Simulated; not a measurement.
# AlBSb2 (ordered alloy on zincblende lattice): Wannier inputs, tried as typed

Aim: run 5 Wannier inputs for AlBSb2 (ordered alloy on zincblende lattice) as typed, and read from each log whether it ends well.

Computed with an electronic-structure code (plane waves, PAW; the settings change from run to run, as each input shows, unless a step's input says otherwise).

4 further runs of the same task are left out: 4 that didn't finish. Runs told in other sessions of the task aren't counted.

**1. Starting point**

Symmetry: R3m, No. 160, trigonal system. Conventional cell: a = 4.030 Å, b = 4.030 Å, c = 20.267 Å, α = 90.00°, β = 90.00°, γ = 120.00°. B (site symmetry 3m) has 4 Sb at 2.29 to 2.43 Å in its first shell of neighbours. Al (site symmetry 3m) has 4 Sb at 2.57 to 2.67 Å in its first shell of neighbours. Sb (site symmetry 3m) has 3 B at 2.43 Å and 1 Al at 2.67 Å in its first shell of neighbours. Sb (site symmetry 3m) is surrounded by 1 B at 2.29 Å and 3 Al at 2.57 Å.

As a file:

```xyz
4
Lattice="2.0150 1.1634 6.7556 -2.0150 1.1634 6.7556 0.0000 -2.3268 6.7556" Properties=species:S:1:pos:R:3 pbc="T T T"
B     2.0150    1.1634    6.7277
Al    0.0000    0.0000   10.1100
Sb    0.0000    0.0000    7.4355
Sb    0.0000    0.0000   17.9491
```

The cell was relaxed beforehand with r2SCAN; those runs aren't shown. No run includes spin-orbit coupling, which matters for Sb.

**2. Input 1**

input.yaml

```yaml
crystal:
  lattice:
    - [2.0150297982, 1.1633779965, 6.7555684055]
    - [-2.0150297982, 1.1633779965, 6.7555684055]
    - [0.0, -2.3267559929, 6.7555684055]
  atoms:
    - { symbol: B, position: [0.9986268321, -0.0013731679, -0.0013731679] }
    - { symbol: Al, position: [0.4988472627, 0.4988472627, 0.4988472627] }
    - { symbol: Sb, position: [0.3668812454, 0.3668812454, 0.3668812454] }
    - { symbol: Sb, position: [0.8856446597, 0.8856446597, 0.8856446597] }
kpoints:
  mp_grid: { grid: [6, 6, 6] }
  band_path:
    path:
      - [[0.0, 0.0, 0.0], [-0.5, -0.5, -0.5], [-0.5, -0.1864375758009, -0.8135624241991]]
      - [[-0.1864375758009, 0.1864375758009, -0.5], [-3.85899111607e-16, -3.85899111607e-16, -0.5], [0.0, 0.0, 0.0], [-3.91822188853e-16, 0.3432187879004, -0.3432187879004]]
      - [[-0.3432187879004, -3.273734133594e-16, -0.6567812120996], [-0.5, -1.037910807403e-16, -0.5], [0.0, 0.0, 0.0]]
    npoints: 10
hamiltonian:
  xc: pbe
scf:
  occupations: { method: fermi_dirac, width: 0.02 }
  n_extra_bands: 6
output:
  forces: false
  stress: false
  eigenvalues: true
  wannier:
    kmesh: [6, 6, 6]
    projections:
      - { species: Sb, l: s, shell: 5 }
      - { species: Sb, l: p, shell: 5 }
      - { species: B, l: s, shell: 2 }
      - { species: B, l: p, shell: 2 }
    minimise: true
    write_hr: true
    conv_tol: 1.0e-08
    max_iter: 3000
```

Command:

```
> dft run input.yaml --threads 4 --pin off --max-ram 3686MiB --backend cpu --events-out ev --progress --plain --runs-dir out
```

What it wrote, cut to the lines that bear on the results:

```text
Warning: RAYON_NUM_THREADS=4 ignored (pool sized by the plan → 4); use --threads N
[...]
scf.n_extra_bands = 6 over 18 filled bands (N_el = 36.0): the run solves 24 bands
[...]
Pseudopotentials: kind: paw
Pseudopotential: B, paw, valence charge 3, recommended cutoff 420 eV (normal), B.paw
Pseudopotential: Al, paw, valence charge 3, recommended cutoff 420 eV (normal), Al.paw
Pseudopotential: Sb, paw, valence charge 15, recommended cutoff 420 eV (normal), Sb.paw
Functional definition: PBE
[...]
Crystal: 4 atoms, lattice volume = 95.020 Å³
Basis set: ecut = 420 eV, 1865 PW (Γ), FFT grids on a1−a3, a2−a3, a3
Bands: 24, of which v1, the nominal top of the filled ones, is band 18 counted from 1 (17 counted from 0)
Symmetry: 6 space group operations
Space group: R3m (ITA 160), of the structure as read, at distance tolerance 4.6e-5 Å
k-points: 32 of 216 (time reversal used)
[...]
SCF iter   1: F=—  HF=-13661.161648 eV  |F-HF|=—  |Δ(HF+E_count)|=         —  Δρ=2.24e-3  dr2=7.14e-3  ethr=1.77e-3  ⟨swp⟩=6.9  Hψ=4035  notcnv=0
[...]
SCF iter   6: F=-13661.160137 eV  HF=-13661.160137 eV  |F-HF|=9.51e-9  |Δ(HF+E_count)|=   1.93e-6  Δρ=8.40e-6  dr2=7.95e-8  ethr=2.78e-10  ⟨swp⟩=5.7  Hψ=3035  notcnv=0
[...]
NSCF: frozen V_eff on 73 k-points
NSCF: frozen V_eff on 34 k-points
WARN: eigensolver did not converge in 14 slots of this pass, the one above among them; of largest residual over every band (k=4): 1 band(s) unlocked (lowest unlocked band 23, counted from 0; max residual 5.55e-3 eV among the unlocked bands, 5.55e-3 eV over every band); of lowest unlocked [...]
the Wannier pass solved 34 of the 216 points of its mesh, and has the states at the others by symmetry: states obtained by the crystal's operations at points that were solved too leave a residual of 1.90e-13 eV (read by the count's bands and the next), within 5.56e-6 eV
NSCF: frozen V_eff on 34 k-points
the Wannier pass solved 34 of the 216 points of its mesh, and has the states at the others by symmetry: states obtained by the crystal's operations at points that were solved too leave a residual of 2.24e-13 eV (read by the count's bands and the next), within 5.56e-6 eV
SCF converged after 6 iterations
Free energy (F): -13661.160137 eV
[...]
E sigma→0 (E₀):  -13661.159853 eV
Entropy (-TS):   -0.000566 eV (-0.142 meV/atom)
Fermi energy:    8.260552 eV
[...]
--- Band table (eV; the first three rows and the last of 32) ---
  k-point 0: bands = ["-21.2174", "-21.2154", "-21.2154", "-21.1986", "-21.1986", "-20.5582", "-20.5411", "-20.5411", "-20.5097", "-20.5097", "-4.1500", "-2.1676", "1.1964", "6.4023", "6.4023", "7.6171", "8.0590", "8.2907", "8.2907", "10.0127", "10.5230", "10.5230", "11.0712", "11.9486"]
[...]
Wannier search: line search 1 of at most 3000: gauge-dependent spread (as the search counts it) 9.2858794 Å², largest recent change 3.6e0 Å² and fall left 3.2e-2 Å² against conv_tol 1.0e-8 Å², 0 stops escaped
```

Run time: 9.1 s. Hardware: 4 threads of Arm Neoverse V1, shared host; peak memory 0.53 GiB.

The run ended, but the log doubts its result. The cause: the eigensolver left some bands unconverged. The analysis is set aside.

**3. Input 2**

input.yaml: that of step 2 with these lines changed.

```diff
@@ -28,3 +28,3 @@
   wannier:
-    kmesh: [6, 6, 6]
+    kmesh: [4, 4, 4]
     projections:
```

Command:

```
> dft run input.yaml --threads 4 --pin off --max-ram 3686MiB --backend cpu --events-out ev --progress --plain --runs-dir out
```

What it wrote, cut to the lines that bear on the results:

```text
Warning: RAYON_NUM_THREADS=4 ignored (pool sized by the plan → 4); use --threads N
[...]
scf.n_extra_bands = 6 over 18 filled bands (N_el = 36.0): the run solves 24 bands
[...]
Pseudopotentials: kind: paw
Pseudopotential: B, paw, valence charge 3, recommended cutoff 420 eV (normal), B.paw
Pseudopotential: Al, paw, valence charge 3, recommended cutoff 420 eV (normal), Al.paw
Pseudopotential: Sb, paw, valence charge 15, recommended cutoff 420 eV (normal), Sb.paw
Functional definition: PBE
[...]
Crystal: 4 atoms, lattice volume = 95.020 Å³
Basis set: ecut = 420 eV, 1865 PW (Γ), FFT grids on a1−a3, a2−a3, a3
Bands: 24, of which v1, the nominal top of the filled ones, is band 18 counted from 1 (17 counted from 0)
Symmetry: 6 space group operations
Space group: R3m (ITA 160), of the structure as read, at distance tolerance 4.6e-5 Å
k-points: 32 of 216 (time reversal used)
[...]
SCF iter   1: F=—  HF=-13661.161648 eV  |F-HF|=—  |Δ(HF+E_count)|=         —  Δρ=2.24e-3  dr2=7.14e-3  ethr=1.77e-3  ⟨swp⟩=6.9  Hψ=4035  notcnv=0
[...]
WARN: eigensolver did not converge in 8 slots of this pass, the one above among them; of largest residual over every band (k=7): 1 band(s) unlocked (lowest unlocked band 23, counted from 0; max residual 7.26e-3 eV among the unlocked bands, 7.26e-3 eV over every band); of lowest unlocked [...]
the Wannier pass solved 16 of the 64 points of its mesh, and has the states at the others by symmetry: states obtained by the crystal's operations at points that were solved too leave a residual of 4.52e-13 eV (read by the count's bands and the next), within 1.11e-5 eV
NSCF: frozen V_eff on 16 k-points
the Wannier pass solved 16 of the 64 points of its mesh, and has the states at the others by symmetry: states obtained by the crystal's operations at points that were solved too leave a residual of 3.24e-13 eV (read by the count's bands and the next), within 1.11e-5 eV
SCF converged after 6 iterations
Free energy (F): -13661.160137 eV
[...]
E sigma→0 (E₀):  -13661.159853 eV
Entropy (-TS):   -0.000566 eV (-0.142 meV/atom)
Fermi energy:    8.260552 eV
[...]
--- Band table (eV; the first three rows and the last of 32) ---
[... band rows left out ...]
[...]
Wannier search: line search 1 of at most 3000: gauge-dependent spread (as the search counts it) 8.8057573 Å², largest recent change 3.0e0 Å² and fall left 4.2e-2 Å² against conv_tol 1.0e-8 Å², 0 stops escaped
```

Wall time 5.9 s (4 threads of Arm Neoverse V1, shared host); peak memory 0.37 GiB.

The run ended, but the log doubts its result. The cause: the eigensolver left some bands unconverged. The analysis is set aside.

**4. Input 3**

input.yaml: that of step 3 with these lines changed.

```diff
@@ -28,8 +28,4 @@
   wannier:
-    kmesh: [4, 4, 4]
-    projections:
-      - { species: Sb, l: s, shell: 5 }
-      - { species: Sb, l: p, shell: 5 }
-      - { species: B, l: s, shell: 2 }
-      - { species: B, l: p, shell: 2 }
+    kmesh: [6, 6, 6]
+    projections: [{ species: Sb, l: p, shell: 5 }, { species: B, l: p, shell: 2 }]
     minimise: true
```

Command:

```
> dft run input.yaml --threads 4 --pin off --max-ram 3686MiB --backend cpu --events-out ev --progress --plain --runs-dir out
```

What it wrote, cut to the lines that bear on the results:

```text
Warning: RAYON_NUM_THREADS=4 ignored (pool sized by the plan → 4); use --threads N
[...]
scf.n_extra_bands = 6 over 18 filled bands (N_el = 36.0): the run solves 24 bands
[...]
Pseudopotentials: kind: paw
Pseudopotential: B, paw, valence charge 3, recommended cutoff 420 eV (normal), B.paw
Pseudopotential: Al, paw, valence charge 3, recommended cutoff 420 eV (normal), Al.paw
Pseudopotential: Sb, paw, valence charge 15, recommended cutoff 420 eV (normal), Sb.paw
Functional definition: PBE
[...]
Crystal: 4 atoms, lattice volume = 95.020 Å³
Basis set: ecut = 420 eV, 1865 PW (Γ), FFT grids on a1−a3, a2−a3, a3
Bands: 24, of which v1, the nominal top of the filled ones, is band 18 counted from 1 (17 counted from 0)
Symmetry: 6 space group operations
Space group: R3m (ITA 160), of the structure as read, at distance tolerance 4.6e-5 Å
k-points: 32 of 216 (time reversal used)
[...]
SCF iter   1: F=—  HF=-13661.161648 eV  |F-HF|=—  |Δ(HF+E_count)|=         —  Δρ=2.24e-3  dr2=7.14e-3  ethr=1.77e-3  ⟨swp⟩=6.9  Hψ=4035  notcnv=0
[...]
WARN: eigensolver did not converge in 14 slots of this pass, the one above among them; of largest residual over every band (k=4): 1 band(s) unlocked (lowest unlocked band 23, counted from 0; max residual 5.55e-3 eV among the unlocked bands, 5.55e-3 eV over every band); of lowest unlocked [...]
the Wannier pass solved 34 of the 216 points of its mesh, and has the states at the others by symmetry: states obtained by the crystal's operations at points that were solved too leave a residual of 1.90e-13 eV (read by the count's bands and the next), within 5.56e-6 eV
NSCF: frozen V_eff on 34 k-points
the Wannier pass solved 34 of the 216 points of its mesh, and has the states at the others by symmetry: states obtained by the crystal's operations at points that were solved too leave a residual of 2.87e-13 eV (read by the count's bands and the next), within 5.56e-6 eV
SCF converged after 6 iterations
Free energy (F): -13661.160137 eV
[...]
E sigma→0 (E₀):  -13661.159853 eV
Entropy (-TS):   -0.000566 eV (-0.142 meV/atom)
Fermi energy:    8.260552 eV
[...]
--- Band table (eV; the first three rows and the last of 32) ---
[... band rows left out ...]
[...]
Wannier search: line search 1 of at most 3000: gauge-dependent spread (as the search counts it) 4.4803632 Å², largest recent change 9.0e-1 Å² and fall left 3.2e-3 Å² against conv_tol 1.0e-8 Å², 0 stops escaped
WARN: <dir> 154 periodic images of 152 elements of H(R) lie 4.88e-4 to 1.95e-3 Å beyond their element's nearest image, near the 9.77e-4 Å window within which an element is shared among its images; whether they share it moves the interpolated H(k) by 3.2e-2 eV (Frobenius norm, root mean [...]
```

Wall time 8.4 s (4 threads of Arm Neoverse V1, shared host); peak memory 0.5 GiB.

The run ended, but the log doubts its result. The cause: the eigensolver left some bands unconverged. The analysis is set aside.

**5. Input 4**

input.yaml: that of step 4 with these lines changed.

```diff
@@ -22,3 +22,3 @@
   occupations: { method: fermi_dirac, width: 0.02 }
-  n_extra_bands: 6
+  n_extra_bands: 16
 output:
@@ -29,3 +29,9 @@
     kmesh: [6, 6, 6]
-    projections: [{ species: Sb, l: p, shell: 5 }, { species: B, l: p, shell: 2 }]
+    projections:
+      - { species: Sb, l: s, shell: 5 }
+      - { species: Sb, l: p, shell: 5 }
+      - { species: B, l: s, shell: 2 }
+      - { species: B, l: p, shell: 2 }
+      - { species: Al, l: s, shell: 3 }
+      - { species: Al, l: p, shell: 3 }
     minimise: true
@@ -34 +40,6 @@
     max_iter: 3000
+    disentanglement: { window: [-17.71, 24.29], frozen_window: [0.29, 9.79] }
+  write_density: true
+  write_potential: true
+  elf: true
+  volumetric_format: npy
```

Command:

```
> dft run input.yaml --threads 4 --pin off --max-ram 3686MiB --backend cpu --events-out ev --progress --plain --runs-dir out
```

What it wrote, cut to the lines that bear on the results:

```text
Warning: RAYON_NUM_THREADS=4 ignored (pool sized by the plan → 4); use --threads N
[...]
scf.n_extra_bands = 16 over 18 filled bands (N_el = 36.0): the run solves 34 bands
[...]
Pseudopotentials: kind: paw
Pseudopotential: B, paw, valence charge 3, recommended cutoff 420 eV (normal), B.paw
Pseudopotential: Al, paw, valence charge 3, recommended cutoff 420 eV (normal), Al.paw
Pseudopotential: Sb, paw, valence charge 15, recommended cutoff 420 eV (normal), Sb.paw
Functional definition: PBE
[...]
Crystal: 4 atoms, lattice volume = 95.020 Å³
Basis set: ecut = 420 eV, 1865 PW (Γ), FFT grids on a1−a2, a2, −a2+a3
Bands: 34, of which v1, the nominal top of the filled ones, is band 18 counted from 1 (17 counted from 0)
Symmetry: 6 space group operations
Space group: R3m (ITA 160), of the structure as read, at distance tolerance 4.6e-5 Å
k-points: 32 of 216 (time reversal used)
[...]
SCF iter   1: F=—  HF=-13661.161705 eV  |F-HF|=—  |Δ(HF+E_count)|=         —  Δρ=2.28e-3  dr2=7.48e-3  ethr=1.77e-3  ⟨swp⟩=6.4  Hψ=5581  notcnv=0  defer=162
[...]
WARN: eigensolver did not converge in 6 slots of this pass, the one above among them; of largest residual over every band (k=30): 1 band(s) unlocked (lowest unlocked band 33, counted from 0; max residual 9.05e-4 eV among the unlocked bands, 9.05e-4 eV over every band); of lowest unlocked [...]
the Wannier pass solved 34 of the 216 points of its mesh, and has the states at the others by symmetry: states obtained by the crystal's operations at points that were solved too leave a residual of 2.07e-13 eV (read by the count's bands and the next), within 5.56e-6 eV
NSCF: frozen V_eff on 34 k-points
the Wannier pass solved 34 of the 216 points of its mesh, and has the states at the others by symmetry: states obtained by the crystal's operations at points that were solved too leave a residual of 3.77e-13 eV (read by the count's bands and the next), within 5.56e-6 eV
SCF converged after 7 iterations
Free energy (F): -13661.160137 eV
[...]
E sigma→0 (E₀):  -13661.159853 eV
Entropy (-TS):   -0.000566 eV (-0.142 meV/atom)
Fermi energy:    8.260513 eV
[...]
--- Band table (eV; the first three rows and the last of 32) ---
[...]
Wannier search: line search 1 of at most 3000: gauge-dependent spread (as the search counts it) 11.3905790 Å², largest recent change 5.1e0 Å² and fall left 2.0e-2 Å² against conv_tol 1.0e-8 Å², 0 stops escaped
```

Run time: 22 s. Hardware: 4 threads of Arm Neoverse V1, shared host; peak memory 0.68 GiB.

The run ended, but the log doubts its result. The cause: the eigensolver left some bands unconverged. The analysis is set aside.

**6. Input 5**

input.yaml: that of step 5 with these lines changed.

```diff
@@ -19,6 +19,6 @@
 hamiltonian:
-  xc: pbe
+  xc: r2scan
 scf:
   occupations: { method: fermi_dirac, width: 0.02 }
-  n_extra_bands: 16
+  n_extra_bands: 6
 output:
@@ -34,4 +34,2 @@
       - { species: B, l: p, shell: 2 }
-      - { species: Al, l: s, shell: 3 }
-      - { species: Al, l: p, shell: 3 }
     minimise: true
@@ -40,6 +38 @@
     max_iter: 3000
-    disentanglement: { window: [-17.71, 24.29], frozen_window: [0.29, 9.79] }
-  write_density: true
-  write_potential: true
-  elf: true
-  volumetric_format: npy
```

Command:

```
> dft run input.yaml --threads 4 --pin off --max-ram 3686MiB --backend cpu --events-out ev --progress --plain --runs-dir out
```

What it wrote, cut to the lines that bear on the results:

```text
Warning: RAYON_NUM_THREADS=4 ignored (pool sized by the plan → 4); use --threads N
[...]
scf.n_extra_bands = 6 over 18 filled bands (N_el = 36.0): the run solves 24 bands
[...]
Pseudopotentials: kind: paw
Pseudopotential: B, paw, valence charge 3, recommended cutoff 500 eV (meta_gga), B.paw
Pseudopotential: Al, paw, valence charge 3, recommended cutoff 500 eV (meta_gga), Al.paw
Pseudopotential: Sb, paw, valence charge 15, recommended cutoff 500 eV (meta_gga), Sb.paw
Functional definition: r2SCAN
[...]
Crystal: 4 atoms, lattice volume = 95.020 Å³
Basis set: ecut = 500 eV, 2431 PW (Γ), FFT grids on a1−a3, a2−a3, a3, exchange–correlation on 120×120×216 points (64 copies of the dense FFT grid, shifted against one another)
Bands: 24, of which v1, the nominal top of the filled ones, is band 18 counted from 1 (17 counted from 0)
Symmetry: 6 space group operations
Space group: R3m (ITA 160), of the structure as read, at distance tolerance 4.6e-5 Å
k-points: 32 of 216 (time reversal used)
[...]
WARN: eigensolver did not converge in 14 slots of this pass, the one above among them; of largest residual over every band (k=4): 1 band(s) unlocked (lowest unlocked band 23, counted from 0; max residual 3.09e-3 eV among the unlocked bands, 3.09e-3 eV over every band); of lowest unlocked [...]
the Wannier pass solved 34 of the 216 points of its mesh, and has the states at the others by symmetry: states obtained by the crystal's operations at points that were solved too leave a residual of 1.90e-13 eV (read by the count's bands and the next), within 5.56e-6 eV
NSCF: frozen V_eff on 34 k-points
the Wannier pass solved 34 of the 216 points of its mesh, and has the states at the others by symmetry: states obtained by the crystal's operations at points that were solved too leave a residual of 1.75e-13 eV (read by the count's bands and the next), within 5.56e-6 eV
SCF converged after 7 iterations
Free energy (F): -13694.241368 eV
[...]
E sigma→0 (E₀):  -13694.241212 eV
Entropy (-TS):   -0.000312 eV (-0.078 meV/atom)
Fermi energy:    8.196810 eV
[...]
--- Band table (eV; the first three rows and the last of 32) ---
[... band rows left out ...]
[...]
Wannier search: line search 1 of at most 3000: gauge-dependent spread (as the search counts it) 9.4361566 Å², largest recent change 3.6e0 Å² and fall left 3.3e-2 Å² against conv_tol 1.0e-8 Å², 0 stops escaped
```

It took 18 s on 4 threads of Arm Neoverse V1, shared host; peak memory 0.72 GiB.

The run ended, but the log doubts its result. The cause: the eigensolver left some bands unconverged. The analysis is set aside.

**7. Summary**

```tsv
input	settings	ended	fault	time
1	PBE, 12 functions, 6×6×6	ended with warnings	the eigensolver left some bands unconverged	9.1 s
2	PBE, 12 functions, 4×4×4	ended with warnings	the eigensolver left some bands unconverged	5.9 s
3	PBE, 9 functions, 6×6×6	ended with warnings	the eigensolver left some bands unconverged	8.4 s
4	PBE, 16 functions, 6×6×6, window -17.71 to 24.29 eV, frozen 0.29 to 9.79 eV	ended with warnings	the eigensolver left some bands unconverged	22 s
5	r2SCAN, 12 functions, 6×6×6	ended with warnings	the eigensolver left some bands unconverged	18 s
```

5 ended with warnings. No run passed without a fault or warning, so no result is quoted.
